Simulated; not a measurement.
**CrAuS2 (R3m): how the settings move a single-point run**

Question: which choices in the input matter for CrAuS2 (R3m)?

Program: an electronic-structure code. Level of theory: reference: DFT PBE, scalar-relativistic, plane waves, PAW. These are calculated values, not measurements.

2 further runs of the same task are left out: 2 that didn't finish. Runs told in other sessions of the task aren't counted.

## 1. The system as given

It takes space group R3m (No. 160, trigonal). Conventional cell: a = 3.482 Å, b = 3.482 Å, c = 21.463 Å, α = 90.00°, β = 90.00°, γ = 120.00°. Cr (site symmetry 3m) is surrounded by 6 S at 2.37 to 2.38 Å. S (site symmetry 3m) has 1 Au at 2.31 Å and 3 Cr at 2.38 Å in its first shell of neighbours. S (site symmetry 3m) is surrounded by 1 Au at 2.31 Å and 3 Cr at 2.37 Å. Au (site symmetry 3m) has 2 S at 2.31 Å in its first shell of neighbours.

As a file:

```
Cr S Au
1.0
     1.74115    1.00525    7.15433
    -1.74115    1.00525    7.15433
     0.00000   -2.01051    7.15433
Cr S Au
1 2 1
Direct
  0.33327 0.33327 0.33327
  0.94030 0.94030 0.94030
  0.72530 0.72530 0.72530
  0.83270 0.83270 0.83270
```

## 2. Reference

input.yaml

```yaml
crystal:
  lattice:
    - [1.7411498746, 1.0052533488, 7.1543297192]
    - [-1.7411498746, 1.0052533488, 7.1543297192]
    - [0.0, -2.0105066976, 7.1543297192]
  atoms:
    - { symbol: Cr, position: [0.3332666667, 0.3332666667, 0.3332666667], spin: 3.0 }
    - { symbol: S, position: [0.9403, 0.9403, 0.9403] }
    - { symbol: S, position: [0.7253, 0.7253, 0.7253] }
    - { symbol: Au, position: [0.8327, 0.8327, 0.8327] }
basis:
  ecutwfc: 420
  ecutrho_ratio: 4
kpoints:
  mp_grid: { grid: [12, 12, 12] }
hamiltonian:
  xc: pbe
scf:
  occupations: { method: gaussian, width: 0.05 }
output:
  forces: true
  stress: true
  eigenvalues: true
  populations: true
magnetization:
  spin_polarized: true
```

Command:

```console
dft run input.yaml --threads 4 --pin off --max-ram 9216MiB --backend cpu --events-out ev --progress --plain --runs-dir out
```

Excerpt of the output:

```text
[...]
Basis set: ecut = 420 eV, 1451 PW (Γ), FFT grids on a1−a3, a2−a3, a3, exchange–correlation on 48×48×100 points (8 copies of the dense FFT grid, shifted against one another)
[...]
Magnetic group: BNS 160.65 (UNI 1295), of the structure as read, at distance tolerance 4.2e-5 Å
k-points: 189 of 1728 (time reversal used)
[...]
SCF iter   1: F=—  HF=-18340.339265 eV  |F-HF|=—  |Δ(HF+E_count)|=         —  Δρ=1.06e-1 (↑9.49e-2 ↓1.06e-1)  dr2=9.38e1  dr2_m=9.11e-1  M=1.329 μB ∫|m|=1.908 μB  β_m=0.30  ethr=3.10e-3  ⟨swp⟩=5.8  Hψ=46449  notcnv=0
[...]
preconditioner: auto → Kerker (q_TF=auto, 2.505 Å⁻¹)  [metal: Δε(μ)=0.002 eV  Ē_g=7.788 eV  σ=0.050 eV  W_gap=0.02  n_scr=22 (ndim 8)  ℏωp=23.1 eV  f_vac=0.000  D(μ)=5.03/eV (n_scr^D=42)]
[...]
SCF iter   2: F=—  HF=-18334.718861 eV  |F-HF|=—  |Δ(HF+E_count)|=    5.62e0  Δρ=3.31e-2 (↑2.84e-2 ↓3.31e-2)  dr2=9.77e0  dr2_m=1.18e-1  M=2.628 μB ∫|m|=2.809 μB  β_m=0.33  ethr=3.10e-3  ⟨swp⟩=3.1  Hψ=25882  notcnv=0  defer=517
[...]
SCF iter  13: F=—  HF=-18333.273608 eV  |F-HF|=—  |Δ(HF+E_count)|=   3.08e-8  Δρ=5.83e-6 (↑5.83e-6 ↓3.42e-6)  dr2=7.47e-8  dr2_m=1.25e-9  M=3.000 μB ∫|m|=3.210 μB  β_m=0.93  ethr=1.90e-9  ⟨swp⟩=2.2  Hψ=16189  notcnv=0  defer=525
SCF iter  14: F=-18333.273608 eV  HF=-18333.273608 eV  |F-HF|=1.43e-8  |Δ(HF+E_count)|=   1.46e-8  Δρ=2.34e-6 (↑2.34e-6 ↓1.48e-6)  dr2=1.62e-8  dr2_m=1.63e-10  M=3.000 μB ∫|m|=3.210 μB  ethr=1.66e-10  ⟨swp⟩=8.9  Hψ=47832  notcnv=0
[...]
SCF converged after 14 iterations
Magnetization: 3.0000 μB (24.0000 up, 21.0000 down)
[...]
Free energy (F): -18333.273608 eV
[...]
E sigma→0 (E₀):  -18333.273608 eV
Fermi energy:    10.532485 eV
[...]
  P = ⅓ Tr σ = 2.2630 GPa (22.630 kbar)
[...]
```

It took 17 s on 4 threads of Intel Xeon 6975P-C (Granite Rapids), shared host; peak memory 0.84 GiB.

## 3. Variant: mp_grid.grid [18, 18, 18]

input.yaml, as its differences from that of step 2:

```diff
@@ -14,3 +14,3 @@
 kpoints:
-  mp_grid: { grid: [12, 12, 12] }
+  mp_grid: { grid: [18, 18, 18] }
 hamiltonian:
@@ -22,4 +22,2 @@
   stress: true
-  eigenvalues: true
-  populations: true
 magnetization:
```

Command:

```console
dft run input.yaml --threads 4 --pin off --max-ram 9216MiB --backend cpu --events-out ev --progress --plain --runs-dir out
```

Standard output:

```text
Warning: RAYON_NUM_THREADS=4 ignored (pool sized by the plan → 4); use --threads N
basis.fft_grid_basis auto: the FFT boxes are laid along the combinations [[1, 0, -1], [0, 1, -1], [0, 0, 1]] of the cell's own vectors, 3.482, 3.482 and 7.431 Å long. The dense box has 24×24×50 points. Along the cell's own vectors, as sized, it would have 50×50×50, 4.34 times as many. Of the 6 symmetry operations that the crystal satisfies within crystal.symmetry.tolerance (time reversal apart; of a slab, those that keep its plane) the dense box along the cell's own vectors carries 6, and the one as laid loses 4 of those. basis.fft_grid_basis: typed keeps the cell's own vectors: state it where this run's energies or levels are differenced outside the engine with another run's, or held beside a run that keeps those vectors.
Engine: dft, x86_64-unknown-linux-gnu
Pseudopotentials: kind: paw
Pseudopotential: Cr, paw, valence charge 14, recommended cutoff 420 eV (normal), Cr.paw
Pseudopotential: S, paw, valence charge 6, recommended cutoff 420 eV (normal), S.paw
Pseudopotential: Au, paw, valence charge 19, recommended cutoff 420 eV (normal), Au.paw
Functional definition: PBE
  parameter kappa = 0.804
  parameter beta = 0.06672455060314922
  exchange = pbe_x(kappa = kappa, mu = beta*pi^2/3)
  correlation = pbe_c(beta = beta)
Crystal: 4 atoms, lattice volume = 75.133 Å³
Basis set: ecut = 420 eV, 1451 PW (Γ), FFT grids on a1−a3, a2−a3, a3, exchange–correlation on 48×48×100 points (8 copies of the dense FFT grid, shifted against one another)
Bands: 29, of which v1, the nominal top of the filled ones, is band 23 counted from 1 (22 counted from 0)
Symmetry: 6 space group operations
Space group: R3m (ITA 160), of the structure as read, at distance tolerance 4.2e-5 Å
Magnetic group: BNS 160.65 (UNI 1295), of the structure as read, at distance tolerance 4.2e-5 Å
k-points: 580 of 5832 (time reversal used)
Non-local potential: Cr, projectors of the file, l = 0: 3, l = 1: 2, l = 2: 3, l = 3: 1
Non-local potential: S, projectors of the file, l = 0: 2, l = 1: 2, l = 2: 2
Non-local potential: Au, projectors of the file, l = 0: 3, l = 1: 2, l = 2: 2, l = 3: 1
PAW form: soft (Blöchl's): semilocal exchange-correlation on the pseudo side does not see the compensation charge
PAW one-centre angular grid: Cr, 590 points (default); XC on 64 Gauss nodes
PAW one-centre angular grid: S, 110 points (default); XC on 64 Gauss nodes
PAW one-centre angular grid: Au, 590 points (default); XC on 64 Gauss nodes
Initial density: superposition of atomic densities (chi_scale 0.1, normalization cell, long waves kept (reshape's long-wave potential 0.32 eV rms))
Starting moments: Σ|m| = 3 μB on 1 of 4 sites
Initial wavefunctions: pseudopotential atomic-orbital guess
Functional: x = pbe(κ = 0.804, μ = 0.2195149727645171), c = pbe(β = 0.06672455060314922)
SCF iter   1: F=—  HF=-18340.337241 eV  |F-HF|=—  |Δ(HF+E_count)|=         —  Δρ=1.05e-1 (↑9.46e-2 ↓1.05e-1)  dr2=9.34e1  dr2_m=8.93e-1  M=1.340 μB ∫|m|=1.917 μB  β_m=0.30  ethr=3.10e-3  ⟨swp⟩=5.8  Hψ=142559  notcnv=0
Mixer restart at iter 1: flushing history
preconditioner: auto → Kerker (q_TF=auto, 2.505 Å⁻¹)  [metal: Δε(μ)=0.001 eV  Ē_g=7.787 eV  σ=0.050 eV  W_gap=0.01  n_scr=22 (ndim 8)  ℏωp=23.1 eV  f_vac=0.000  D(μ)=4.68/eV (n_scr^D=42)]
spin=Collinear: Kerker preconditioning applied to the charge; magnetization (m = ρ↑ − ρ↓) channel mixes plain (no charge-response kernel on spin).
SCF iter   2: F=—  HF=-18334.724795 eV  |F-HF|=—  |Δ(HF+E_count)|=    5.61e0  Δρ=3.32e-2 (↑2.82e-2 ↓3.32e-2)  dr2=9.73e0  dr2_m=1.20e-1  M=2.645 μB ∫|m|=2.818 μB  β_m=0.33  ethr=3.10e-3  ⟨swp⟩=3.1  Hψ=79380  notcnv=0  defer=1582
SCF iter   3: F=—  HF=-18333.899427 eV  |F-HF|=—  |Δ(HF+E_count)|=   8.25e-1  Δρ=2.64e-2 (↑2.06e-2 ↓2.64e-2)  dr2=3.66e0  dr2_m=2.18e-1  M=2.999 μB ∫|m|=3.150 μB  β_m=0.54  ethr=3.10e-3  ⟨swp⟩=2.4  Hψ=54431  notcnv=0  defer=1670
SCF iter   4: F=—  HF=-18333.375282 eV  |F-HF|=—  |Δ(HF+E_count)|=   5.24e-1  Δρ=8.53e-3 (↑8.53e-3 ↓6.88e-3)  dr2=6.42e-1  dr2_m=3.09e-3  M=3.000 μB ∫|m|=3.197 μB  β_m=0.52  ethr=3.10e-3  ⟨swp⟩=2.7  Hψ=53922  notcnv=0  defer=1670
SCF iter   5: F=—  HF=-18333.298102 eV  |F-HF|=—  |Δ(HF+E_count)|=   7.72e-2  Δρ=5.31e-3 (↑5.31e-3 ↓4.73e-3)  dr2=1.51e-1  dr2_m=8.70e-3  M=3.000 μB ∫|m|=3.222 μB  β_m=0.76  ethr=1.43e-3  ⟨swp⟩=2.2  Hψ=50872  notcnv=0  defer=1629
SCF iter   6: F=—  HF=-18333.276286 eV  |F-HF|=—  |Δ(HF+E_count)|=   2.18e-2  Δρ=2.80e-3 (↑2.80e-3 ↓2.18e-3)  dr2=2.95e-2  dr2_m=6.09e-4  M=3.000 μB ∫|m|=3.215 μB  β_m=0.72  ethr=3.36e-4  ⟨swp⟩=2.9  Hψ=51551  notcnv=0  defer=1629
SCF iter   7: F=—  HF=-18333.274065 eV  |F-HF|=—  |Δ(HF+E_count)|=   2.22e-3  Δρ=1.58e-3 (↑1.58e-3 ↓1.49e-3)  dr2=1.16e-2  dr2_m=1.15e-4  M=3.000 μB ∫|m|=3.214 μB  β_m=0.86  ethr=6.56e-5  ⟨swp⟩=1.1  Hψ=34592  notcnv=0  defer=1627
SCF iter   8: F=—  HF=-18333.273682 eV  |F-HF|=—  |Δ(HF+E_count)|=   3.83e-4  Δρ=4.78e-4 (↑3.76e-4 ↓4.78e-4)  dr2=9.46e-4  dr2_m=6.77e-5  M=3.000 μB ∫|m|=3.211 μB  β_m=0.93  ethr=2.58e-5  ⟨swp⟩=2.4  Hψ=51325  notcnv=0  defer=1622
SCF iter   9: F=—  HF=-18333.273568 eV  |F-HF|=—  |Δ(HF+E_count)|=   1.14e-4  Δρ=2.38e-4 (↑2.38e-4 ↓1.55e-4)  dr2=1.28e-4  dr2_m=1.54e-5  M=3.000 μB ∫|m|=3.210 μB  β_m=0.97  ethr=2.10e-6  ⟨swp⟩=1.3  Hψ=38547  notcnv=0  defer=1619
SCF iter  10: F=—  HF=-18333.273540 eV  |F-HF|=—  |Δ(HF+E_count)|=   2.80e-5  Δρ=6.35e-5 (↑6.35e-5 ↓5.74e-5)  dr2=1.54e-5  dr2_m=8.11e-8  M=3.000 μB ∫|m|=3.210 μB  β_m=0.98  ethr=2.85e-7  ⟨swp⟩=2.0  Hψ=46560  notcnv=0  defer=1619
SCF iter  11: F=—  HF=-18333.273631 eV  |F-HF|=—  |Δ(HF+E_count)|=   9.13e-5  Δρ=3.61e-5 (↑3.61e-5 ↓2.10e-5)  dr2=3.12e-6  dr2_m=5.21e-8  M=3.000 μB ∫|m|=3.210 μB  β_m=0.99  ethr=3.43e-8  ⟨swp⟩=2.3  Hψ=48160  notcnv=0  defer=1619
SCF iter  12: F=—  HF=-18333.273632 eV  |F-HF|=—  |Δ(HF+E_count)|=   1.72e-7  Δρ=2.05e-5 (↑2.05e-5 ↓1.01e-5)  dr2=7.45e-7  dr2_m=2.13e-8  M=3.000 μB ∫|m|=3.210 μB  β_m=0.88  ethr=6.94e-9  ⟨swp⟩=2.0  Hψ=53671  notcnv=0  defer=1619
SCF iter  13: F=—  HF=-18333.273632 eV  |F-HF|=—  |Δ(HF+E_count)|=   2.82e-8  Δρ=4.64e-6 (↑4.64e-6 ↓2.86e-6)  dr2=5.18e-8  dr2_m=7.17e-10  M=3.000 μB ∫|m|=3.210 μB  β_m=0.94  ethr=1.65e-9  ⟨swp⟩=2.4  Hψ=51881  notcnv=0  defer=1619
SCF iter  14: F=-18333.273632 eV  HF=-18333.273632 eV  |F-HF|=1.11e-8  |Δ(HF+E_count)|=   1.27e-8  Δρ=2.09e-6 (↑2.09e-6 ↓1.28e-6)  dr2=1.23e-8  dr2_m=1.39e-10  M=3.000 μB ∫|m|=3.210 μB  ethr=1.15e-10  ⟨swp⟩=2.0  Hψ=101417  notcnv=0
SCF 1 converged in 14 iterations: F = -18333.273632 eV  dr2 = 1.23e-8
SCF converged after 14 iterations
Magnetization: 3.0000 μB (24.0000 up, 21.0000 down)
Absolute magnetization: 3.2108 μB (∫|ρ↑−ρ↓|, with the PAW one-centre terms)
Spin contamination: 0.0483 ħ² per cell (⟨S²⟩ above its minimum at these occupations)
Per-site moments (μB) at R_I (Å): [(2.6083336853329206, 0.9787146808979713), (-0.024574363180846725, 0.9526347737600764), (-0.026065900024096894, 0.9508640771545748), (0.0053772365258487565, 0.9508640771545748)]
Free energy (F): -18333.273632 eV
Harris-Foulkes:  -18333.273632 eV  (|F-HF|=1.11e-8)
Internal energy: -18333.273632 eV  (E = F + TS)
E sigma→0 (E₀):  -18333.273632 eV
Fermi energy:    10.533738 eV
--- Per-component energies (eV) ---
  E_band       = -613.907614
  E_kinetic    = 1162.616854
  E_local      = -4624.783662  (includes V_loc(G=0)·N_el)
  E_nonlocal   = 211.805998
  E_hartree    = 1938.805072
  E_xc         = -561.461584
  E_vxc        = -627.561613  (∫ρ·V_xc dr)
  E_paw        = -12104.510319  (= ΣΔE_a)
  E_vpaw       = -613.600808  (= ΣTr[D̂ρ^β])
  E_aug_tail   = 0.001780  (compensation charges beyond the density's cutoff)
  E_ewald      = -4355.747771
  E_smearing   = -0.000000  (= −TS)
  E_closure    = -0.000000  (closes the sum)
  Σ components = -18333.273632   (vs F -18333.273632, Δ=0.00e0)
--- Forces (eV/Å), atoms counted from 1 ---
  atom   1  Cr    -0.00000000    -0.00000000    -0.12877348
  atom   2  S      0.00000000     0.00000000     0.10319938
  atom   3  S     -0.00000000    -0.00000000    -0.01841541
  atom   4  Au     0.00000000     0.00000000     0.04398500
  max |Σ_I F_I| component: 4.51e-6 eV/Å
--- Stress (GPa, compression-positive) ---
        2.610204       0.000000       0.000000
        0.000000       2.610204       0.000000
        0.000000       0.000000       1.566710
  P = ⅓ Tr σ = 2.2624 GPa (22.624 kbar)
```

Run time: 48 s. Hardware: 4 threads of Intel Xeon 6975P-C (Granite Rapids), shared host; peak memory 1.9 GiB.

Changing the k-point mesh leaves the energy as it was (0.0 meV/atom). Cost: 48 s against 17 s.

(Continued in part 2 of 2.)
